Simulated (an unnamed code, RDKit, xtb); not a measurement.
# C4H6O4Si: ranking a sample of isomers, part 2 of 2

A sample of isomers of C4H6O4Si is drawn. Aim: find which of them has the lowest free energy at 298.15 K, then its properties. The sample is small against all isomers, and the most stable one of this formula need not be in it.

xtb, the unnamed code and PySCF; isolated molecules. Earlier steps stand in the parts before.

### 10 c131a at MP2/def2-TZVPP

input.yaml

```yaml
crystal:
  periodic: [false, false, false]
  atoms:
    - symbol: C
      position_ang: [-0.937246, -0.831426, -1.212669]
    - symbol: C
      position_ang: [1.230021, 1.361105, -1.750317]
    - symbol: C
      position_ang: [0.724648, 0.535663, 1.953445]
    - symbol: C
      position_ang: [-0.397050, 1.583663, 1.707873]
    - symbol: O
      position_ang: [1.057401, -0.075925, 0.799741]
    - symbol: O
      position_ang: [1.214173, 0.311595, 3.012124]
    - symbol: O
      position_ang: [-0.876579, 2.264869, 2.554426]
    - symbol: O
      position_ang: [-0.742678, 1.606001, 0.405623]
    - symbol: Si
      position_ang: [0.151370, 0.492581, -0.532679]
    - symbol: H
      position_ang: [-1.538098, -1.289370, -0.413449]
    - symbol: H
      position_ang: [-1.621220, -0.417839, -1.969910]
    - symbol: H
      position_ang: [-0.334850, -1.619070, -1.691210]
    - symbol: H
      position_ang: [0.621167, 1.845781, -2.529191]
    - symbol: H
      position_ang: [1.908541, 0.647432, -2.242838]
    - symbol: H
      position_ang: [1.836524, 2.131577, -1.252308]
basis:
  gaussian: {orbitals: def2-TZVPP}
correlation: {method: mp2, frozen_orbitals: {C: 1, H: 0, Si: 5, O: 1}}
```

On the command line:

```
$ dft run input.yaml --threads 4 --pin off --max-ram 7830MiB --events-out events.jsonl --progress --plain --runs-dir runs
```

What it wrote:

```text
Warning: RAYON_NUM_THREADS=4 ignored (pool sized by the plan → 4); use --threads N
Functional definition: HF
  name "HF"
  exchange = exact_x
  correlation = 0
2294 factors; integrals over basis functions are off by at most 7.9e-4 eV
mean field evaluation 1: about -20227.7220 eV, gradient 6.6e1 eV
mean field evaluation 2: about -20228.2302 eV, gradient 6.7e1 eV
mean field evaluation 4: about -20236.6935 eV, gradient 7.4e0 eV
mean field evaluation 8: about -20236.8915 eV, gradient 8.7e-1 eV
mean field evaluation 16: about -20236.8967 eV, gradient 2.7e-6 eV
mean field -20236.89672215 eV, -743.6922374777 hartree, gradient 2.7e-6 eV, S^2 0.000000; 0 other end points of the search recorded, 0 dependent functions left out
13 core orbitals not correlated: weight in the atoms' cores, before any rotation towards them, 1.000 or more for the frozen orbitals, at most 0.000 for the correlated occupied ones
reference -20236.89672215 eV, -743.6922374777 hartree; 25, 25 occupied and 336, 336 virtual orbitals, 2294 factors
second order -45.59079789 eV of doubles, -0.00000000 eV of singles
Total energy: -20282.48752004 eV, -745.3676683978 hartree
```

Run time: 14 s. Hardware: 4 threads of Arm Neoverse V1, shared host; peak memory 1.5 GiB.

### 11 c400c at CCSD(T)/def2-SVP

input.yaml

```yaml
crystal:
  periodic: [false, false, false]
  atoms:
    - symbol: C
      position_ang: [0.231562, -1.646555, 1.315464]
    - symbol: C
      position_ang: [0.324118, -0.670397, 0.173097]
    - symbol: C
      position_ang: [1.236091, 0.521972, 0.454318]
    - symbol: C
      position_ang: [-0.397673, 2.025824, 1.402287]
    - symbol: O
      position_ang: [-0.209413, -2.758648, 1.204206]
    - symbol: O
      position_ang: [0.753895, 1.330205, 1.517723]
    - symbol: O
      position_ang: [-0.670937, 2.900746, 2.155937]
    - symbol: O
      position_ang: [-1.188027, 1.647533, 0.383519]
    - symbol: Si
      position_ang: [-1.353902, 0.093829, -0.274267]
    - symbol: H
      position_ang: [0.592736, -1.259022, 2.303121]
    - symbol: H
      position_ang: [0.667816, -1.229924, -0.713809]
    - symbol: H
      position_ang: [1.373267, 1.132406, -0.455076]
    - symbol: H
      position_ang: [2.232931, 0.196668, 0.785087]
    - symbol: H
      position_ang: [-2.512813, -0.602579, 0.338368]
    - symbol: H
      position_ang: [-1.517786, 0.268065, -1.739219]
basis:
  gaussian: {orbitals: def2-SVP}
total_charge: 0
correlation: {method: ccsd_t, frozen_orbitals: {C: 1, H: 0, Si: 5, O: 1}}
```

On the command line:

```
$ dft run input.yaml --threads 4 --pin off --max-ram 7830MiB --events-out events.jsonl --progress --plain --runs-dir runs
```

What it wrote, shortened:

```text
Warning: RAYON_NUM_THREADS=4 ignored (pool sized by the plan → 4); use --threads N
Functional definition: HF
  name "HF"
[...]
1576 factors; integrals over basis functions are off by at most 1.2e-3 eV
[...]
mean field -20216.72632164 eV, -742.9509889311 hartree, gradient 2.3e-6 eV, S^2 0.000000; 0 other end points of the search recorded, 0 dependent functions left out
13 core orbitals not correlated: weight in the atoms' cores, before any rotation towards them, 1.000 or more for the frozen orbitals, at most 0.000 for the correlated occupied ones
reference -20216.72632164 eV, -742.9509889311 hartree; 25, 25 occupied and 122, 122 virtual orbitals, 1576 factors
second order -36.21963697 eV of doubles, -0.00000000 eV of singles
cycle   1  -36.29565891 eV  change   -7.6e-2 eV  update   1.6e-1
[...]
cycle  11  -37.57077559 eV  change    3.9e-5 eV  update   2.5e-5
perturbative correction -1.22692589 eV, -0.0450886949 hartree
Total energy: -20255.52402312 eV, -744.3767781625 hartree
```

Run time: 70 s. Hardware: 4 threads of Arm Neoverse V1, shared host; peak memory 1.8 GiB.

### 12 The ranking

Energies in kcal/mol from c131a; G adds the thermal terms to the CCSD(T)/def2-SVP + MP2/def2-TZVPP - MP2/def2-SVP energy. The columns left of the relaxed level are at the tight-binding geometries.

| label | SMILES | spin | GFN2-xTB | HF/STO-3G | r2SCAN-D4/def2-SVP | PBE0-D3(BJ)/def2-SVP | HF/def2-SVP | MP2/def2-SVP | CCSD(T)/def2-SVP + MP2/def2-TZVPP - MP2/def2-SVP | G | share at equilibrium | T1 |
| --- | --- | --- | --- | --- | --- | --- | --- | --- | --- | --- | --- | --- |
| c131a | C[Si]1(C)OC(=O)C(=O)O1 | singlet | 0.0 | 0.0 | 0.0 | 0.0 | 0.0 | 0.0 | 0.0 | 0.0 | 100.0 % | 0.015 |
| c400c | O=C[C@@H]1COC(=O)O[SiH2]1 | singlet | 18.0 | 51.3 | 59.1 | 56.2 | 53.1 | 58.2 | 61.6 | 60.6 | < 0.1 % | 0.015 |
| c976a | C[SiH2]Oc1coc(=O)o1 | singlet | 6.7 | 39.2 | 60.8 | 59.6 | 61.1 | 65.3 | 67.3 | 65.2 | < 0.1 % | 0.015 |

Lowest found: c131a, `C[Si]1(C)OC(=O)C(=O)O1`, a singlet. Bond lengths: C3–C4 1.555 Å, C3–O5 1.348 Å, C3–O6 1.188 Å, C4–O7 1.188 Å, C4–O8 1.348 Å, C1–Si9 1.844 Å, C2–Si9 1.844 Å, O5–Si9 1.709 Å, O8–Si9 1.709 Å, C1–H10 1.100 Å, C1–H11 1.101 Å, C1–H12 1.101 Å, C2–H13 1.101 Å, C2–H14 1.101 Å, C2–H15 1.100 Å. Some angles: C3–C4–O7 124.4°, C3–C4–O8 110.4°, O7–C4–O8 125.2°, C4–C3–O5 110.4°, C4–C3–O6 124.4°, O5–C3–O6 125.2°, C3–O5–Si9 112.7°, C4–O8–Si9 112.7°, C1–Si9–C2 116.1°, C1–Si9–O5 111.2°.

```xyz
15

C    -0.9372   -0.8314   -1.2127
C     1.2300    1.3611   -1.7503
C     0.7246    0.5357    1.9534
C    -0.3971    1.5837    1.7079
O     1.0574   -0.0759    0.7997
O     1.2142    0.3116    3.0121
O    -0.8766    2.2649    2.5544
O    -0.7427    1.6060    0.4056
Si    0.1514    0.4926   -0.5327
H    -1.5381   -1.2894   -0.4134
H    -1.6212   -0.4178   -1.9699
H    -0.3348   -1.6191   -1.6912
H     0.6212    1.8458   -2.5292
H     1.9085    0.6474   -2.2428
H     1.8365    2.1316   -1.2523
```

### 13 Summary of results

What follows sums up all 2 parts.

| quantity | value |
| --- | --- |
| lowest structure found | C[Si]1(C)OC(=O)C(=O)O1, singlet |
| next finalist | O=C[C@@H]1COC(=O)O[SiH2]1, singlet, 60.6 kcal/mol higher in G |
| share at equilibrium, among the finalists | 100.0 % |
| funnel | 22 starts, 20 minima at GFN2-xTB, 7 screening runs, 3 relaxed, 3 ranked |

In words: The search ends on `C[Si]1(C)OC(=O)C(=O)O1`. The margin of 60.6 kcal/mol over the next finalist is beyond the usual error of the last level; it says nothing of structures that weren't ranked. GFN2-xTB, HF/STO-3G, r2SCAN-D4/def2-SVP, PBE0-D3(BJ)/def2-SVP, HF/def2-SVP and MP2/def2-SVP already put its bonding pattern lowest among the structures in one piece. One minimum inside the window was never screened. The search is not exhaustive (a finite list of starts, one conformer a finalist), so a lower isomer can't be ruled out. Only 7 drawn patterns were tried, so whole families of isomers are missing, and the result ranks this sample alone. The lowest isomer need not be the one that is made and kept in a bottle, which depends on barriers.
